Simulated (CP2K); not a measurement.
**CH3F3Si (SMILES C[Si](F)(F)F): B3LYP/6-31G(d) (spherical functions)**

What is the vertical ionisation energy of CH3F3Si at B3LYP/6-31G* (spherical functions)? 

Program for the calculation: CP2K 2026.2.

1 further run of the same task is left out (set aside as unsound or not needed).

**1. Starting point**

CH3F3Si has 8 atoms, charge 0, and is taken as a singlet. As SMILES, `C[Si](F)(F)F`. The shape is that of a PBE0-D4/def2-TZVP optimisation.

Bond lengths: C1–Si2 1.828 Å, Si2–F3 1.579 Å, Si2–F4 1.579 Å, Si2–F5 1.579 Å, C1–H6 1.092 Å, C1–H7 1.092 Å, C1–H8 1.092 Å. Some angles: C1–Si2–F3 111.8°, C1–Si2–F4 111.8°, C1–Si2–F5 111.8°, F3–Si2–F4 107.1°, F3–Si2–F5 107.1°, F4–Si2–F5 107.1°, Si2–C1–H6 110.5°, Si2–C1–H7 110.5°, Si2–C1–H8 110.5°, H6–C1–H7 108.4°.

**2. A single-point energy at B3LYP/6-31G(d) (spherical functions)**

mol.inp

```
&GLOBAL
 PROJECT_NAME mol
 RUN_TYPE ENERGY
 PRINT_LEVEL MEDIUM
&END GLOBAL
&FORCE_EVAL
 METHOD QS
 &DFT
  BASIS_SET_FILE_NAME ./6_31gs.basis
  POTENTIAL_FILE_NAME POTENTIAL
  # Quickstep
  &QS
   METHOD GAPW
   EPS_DEFAULT 1.0E-10
  &END QS
  &MGRID
   CUTOFF 280
   REL_CUTOFF 50
   NGRIDS 4
  &END MGRID
  &POISSON
   PERIODIC NONE
   POISSON_SOLVER MULTIPOLE
  &END POISSON
  &SCF
   SCF_GUESS ATOMIC
   EPS_SCF 1.0E-07
   MAX_SCF 150
   ADDED_MOS 5
   &DIAGONALIZATION
    ALGORITHM STANDARD
   &END DIAGONALIZATION
   &MIXING
    METHOD DIRECT_P_MIXING
    ALPHA 0.4
   &END MIXING
  &END SCF
  # exchange and correlation
  &XC
   &XC_FUNCTIONAL
    &HYB_GGA_XC_B3LYP
    &END HYB_GGA_XC_B3LYP
   &END XC_FUNCTIONAL
   # exact exchange
   &HF
    FRACTION 0.2
    &SCREENING
     EPS_SCHWARZ 1.0E-10
    &END SCREENING
    &MEMORY
     MAX_MEMORY 1050
    &END MEMORY
   &END HF
  &END XC
  &PRINT
   &MOMENTS
    PERIODIC F
    REFERENCE COM
    MAX_MOMENT 1
   &END MOMENTS
   &MO ON
    ENERGIES T
    OCCUPATION_NUMBERS T
    NDIGITS 6
    &EACH
     QS_SCF 0
    &END EACH
    ADD_LAST NUMERIC
   &END MO
   &LOWDIN ON
   &END LOWDIN
   &HIRSHFELD OFF
   &END HIRSHFELD
  &END PRINT
 &END DFT
 # atoms, cell and kinds
 &SUBSYS
  # vacuum box
  &CELL
   ABC 10.6 9.9 10.5
   PERIODIC NONE
  &END CELL
  &COORD
   C     -0.805300    -0.182700     0.524000
   Si     0.702800     0.141500    -0.456400
   F      1.973400    -0.547200     0.179200
   F      0.569400    -0.403000    -1.932400
   F      1.014000     1.686000    -0.557800
   H     -1.002200    -1.255200     0.579500
   H     -0.690300     0.199900     1.540100
   H     -1.669800     0.303700     0.067900
  &END COORD
  &TOPOLOGY
   &CENTER_COORDINATES
   &END CENTER_COORDINATES
  &END TOPOLOGY
  &KIND C
   BASIS_SET 6-31Gs
   POTENTIAL ALL
   LEBEDEV_GRID 194
   RADIAL_GRID 100
  &END KIND
  &KIND Si
   BASIS_SET 6-31Gs
   POTENTIAL ALL
   LEBEDEV_GRID 194
   RADIAL_GRID 100
  &END KIND
  &KIND F
   BASIS_SET 6-31Gs
   POTENTIAL ALL
   LEBEDEV_GRID 194
   RADIAL_GRID 100
  &END KIND
  &KIND H
   BASIS_SET 6-31Gs
   POTENTIAL ALL
   LEBEDEV_GRID 194
   RADIAL_GRID 100
  &END KIND
 &END SUBSYS
&END FORCE_EVAL
```

Run with:

```bash
OMP_NUM_THREADS=1 cp2k.psmp -i mol.inp > mol.out 2>&1
```

The log of the run (excerpt; [...] marks lines left out):

```text
CP2K| version string:                                       CP2K version 2026.2
[...]
 GLOBAL| Method name                                                        CP2K
[...]
 GLOBAL| Run type                                                         ENERGY
[...]
 DFT| Spin restricted Kohn-Sham (RKS) calculation                            RKS
 DFT| Multiplicity                                                             1
[...]
 DFT| Charge                                                                   0
[...]
 FUNCTIONAL| HYB_GGA_XC_B3LYP:
[...]
 QS| Method:                                                                GAPW
[...]
 QS| Density cutoff [a.u.]:                                                140.0
[...]
 QS| Relative density cutoff [a.u.]:                                        25.0
[...]
                             - Atoms:                                          8
[...]
                             - Spherical basis functions:                     80
[...]
 Number of electrons:                                                         50
[...]
     1 P_Mix/Diag. 0.40E+00    5.3     0.60598882      -629.5955619694 -6.30E+02
[...]
    13 DIIS/Diag.  0.23E-06    1.5     0.00000008      -629.1329887822 -2.27E-13
  *** SCF run converged in    13 steps ***
[...]
  Overlap energy of the core charge distribution:               0.00000269013624
  Self energy of the core charge distribution:               -472.69474479478146
  Core Hamiltonian energy:                                   -181.18071728524595
  Hartree energy:                                             106.39239034133440
  Exchange-correlation energy:                                -15.87509062641490
  Hartree-Fock Exchange energy:                               -11.40994284079658
[...]
                     Mulliken Population Analysis
 #  Atom  Element  Kind  Atomic population                           Net charge
       1     C        1          6.712509                             -0.712509
       2     Si       2         12.736744                              1.263256
       3     F        3          9.378487                             -0.378487
       4     F        3          9.378401                             -0.378401
       5     F        3          9.378241                             -0.378241
       6     H        4          0.805390                              0.194610
       7     H        4          0.805181                              0.194819
       8     H        4          0.805047                              0.194953
 # Total charge                             50.000000                  0.000000
[...]
  Dipole moment [Debye]
    X= -0.1898769E+01 Y= -0.4073564E+00 Z=  0.1234014E+01  Total=      2.3008810
 ENERGY| Total FORCE_EVAL ( QS ) energy [hartree]           -629.132988782168013
[...]
```

Run time: 24 s. Hardware: 1 thread of Arm Neoverse V1, shared host; peak memory 0.61 GiB.

**3. The doublet cation, same level**

qs.inp

```
&GLOBAL
 PROJECT_NAME qs
 RUN_TYPE ENERGY
 PRINT_LEVEL MEDIUM
&END

&FORCE_EVAL
 METHOD QS
 &DFT
  BASIS_SET_FILE_NAME ./6_31gs.basis
  POTENTIAL_FILE_NAME POTENTIAL
  CHARGE 1
  MULTIPLICITY 2
  UKS T
  &QS
   METHOD GAPW
   EPS_DEFAULT 1.0E-10
  &END
  &MGRID
   CUTOFF 280
   REL_CUTOFF 50
   NGRIDS 4
  &END
  &POISSON
   PERIODIC NONE
   POISSON_SOLVER MULTIPOLE
  &END
  &SCF
   SCF_GUESS ATOMIC
   EPS_SCF 1.0E-06
   MAX_SCF 40
   &OT ON
    MINIMIZER DIIS
    PRECONDITIONER FULL_ALL
   &END
   &OUTER_SCF
    EPS_SCF 1.0E-06
    MAX_SCF 5
   &END
  &END
  &XC
   &XC_FUNCTIONAL
    &HYB_GGA_XC_B3LYP
    &END
   &END
   &HF
    FRACTION 0.2
    &SCREENING
     EPS_SCHWARZ 1.0E-10
     SCREEN_ON_INITIAL_P F
    &END
    &INTERACTION_POTENTIAL
     POTENTIAL_TYPE COULOMB
    &END
    &MEMORY
     MAX_MEMORY 1050
    &END
   &END
  &END
  &PRINT
   &MOMENTS
    PERIODIC F
    REFERENCE COM
    MAX_MOMENT 1
   &END
   &MO_CUBES
    NLUMO 1
    NHOMO -1
    WRITE_CUBE F
   &END
   &LOWDIN ON
   &END
   &HIRSHFELD OFF
   &END
  &END
 &END
 &SUBSYS
  &CELL
   ABC [angstrom] 10.6 9.9 10.5
   PERIODIC NONE
  &END
  &COORD
   C      4.342900     4.551900     5.970150
   Si     5.851000     4.876100     4.989750
   F      7.121600     4.187400     5.625350
   F      5.717600     4.331600     3.513750
   F      6.162200     6.420600     4.888350
   H      4.146000     3.479400     6.025650
   H      4.457900     4.934500     6.986250
   H      3.478400     5.038300     5.514050
  &END
  &KIND C
   BASIS_SET 6-31Gs
   POTENTIAL ALL
   LEBEDEV_GRID 194
   RADIAL_GRID 100
  &END
  &KIND Si
   BASIS_SET 6-31Gs
   POTENTIAL ALL
   LEBEDEV_GRID 194
   RADIAL_GRID 100
  &END
  &KIND F
   BASIS_SET 6-31Gs
   POTENTIAL ALL
   LEBEDEV_GRID 194
   RADIAL_GRID 100
  &END
  &KIND H
   BASIS_SET 6-31Gs
   POTENTIAL ALL
   LEBEDEV_GRID 194
   RADIAL_GRID 100
  &END
 &END
&END
```

Run with:

```bash
OMP_NUM_THREADS=1 cp2k.psmp -i qs.inp -o qs.out
```

The log of the run (excerpt; [...] marks lines left out):

```text
CP2K| version string:                                       CP2K version 2026.2
[...]
 GLOBAL| Method name                                                        CP2K
[...]
 GLOBAL| Run type                                                         ENERGY
[...]
 DFT| Spin unrestricted (spin-polarized) Kohn-Sham calculation               UKS
 DFT| Multiplicity                                                             2
[...]
 DFT| Charge                                                                   1
[...]
 FUNCTIONAL| HYB_GGA_XC_B3LYP:
[...]
 QS| Method:                                                                GAPW
[...]
 QS| Density cutoff [a.u.]:                                                140.0
[...]
 QS| Relative density cutoff [a.u.]:                                        25.0
[...]
                             - Atoms:                                          8
[...]
                             - Spherical basis functions:                     80
[...]
 Number of electrons:                                                         25
[...]
     1 OT DIIS     0.15E+00    6.4     0.19021232      -604.7162151541 -6.05E+02
[...]
    16 OT DIIS     0.15E+00    2.6     0.00000066      -628.6660783929 -2.74E-09
  *** SCF run converged in    16 steps ***
[...]
  Overlap energy of the core charge distribution:               0.00000269013624
  Self energy of the core charge distribution:               -472.69474479478146
  Core Hamiltonian energy:                                   -181.71416928154412
  Hartree energy:                                             107.10631398324803
  Exchange-correlation energy:                                -15.56712982366515
  Hartree-Fock Exchange energy:                               -11.31863451327521
[...]
  Dipole moment [Debye]
    X= -0.5276805E+01 Y= -0.1132942E+01 Z=  0.3428910E+01  Total=      6.3941895
[...]
 HOMO - LUMO gap [eV] :    2.300446
 ENERGY| Total FORCE_EVAL ( QS ) energy [hartree]           -628.666078392868144
[...]
```

It took 2.6 min on 1 thread of Arm Neoverse V1, shared host; peak memory 0.74 GiB.

**4. What came out**

At B3LYP/6-31G* (spherical functions):

```
                                          quantity          value
                     singlet CH3F3Si: total energy  -629.13299 Eh
                    singlet CH3F3Si: dipole moment         2.30 D
                      singlet CH3F3Si: HOMO energy       -9.91 eV
                      singlet CH3F3Si: LUMO energy        1.37 eV
                    singlet CH3F3Si: HOMO–LUMO gap       11.28 eV
                      doublet cation: total energy  -628.66608 Eh
doublet cation: HOMO energy (highest over α and β)      -17.75 eV
 doublet cation: LUMO energy (lowest over α and β)      -15.45 eV
                              doublet cation: ⟨S²⟩          0.754
vertical ionisation energy (to the doublet cation)      12.705 eV
```

What this shows: Removing an electron at fixed nuclei costs 12.71 eV (1226 kJ/mol). −ε(HOMO) before ionisation, 9.91 eV, is 2.80 eV below this ionisation energy.
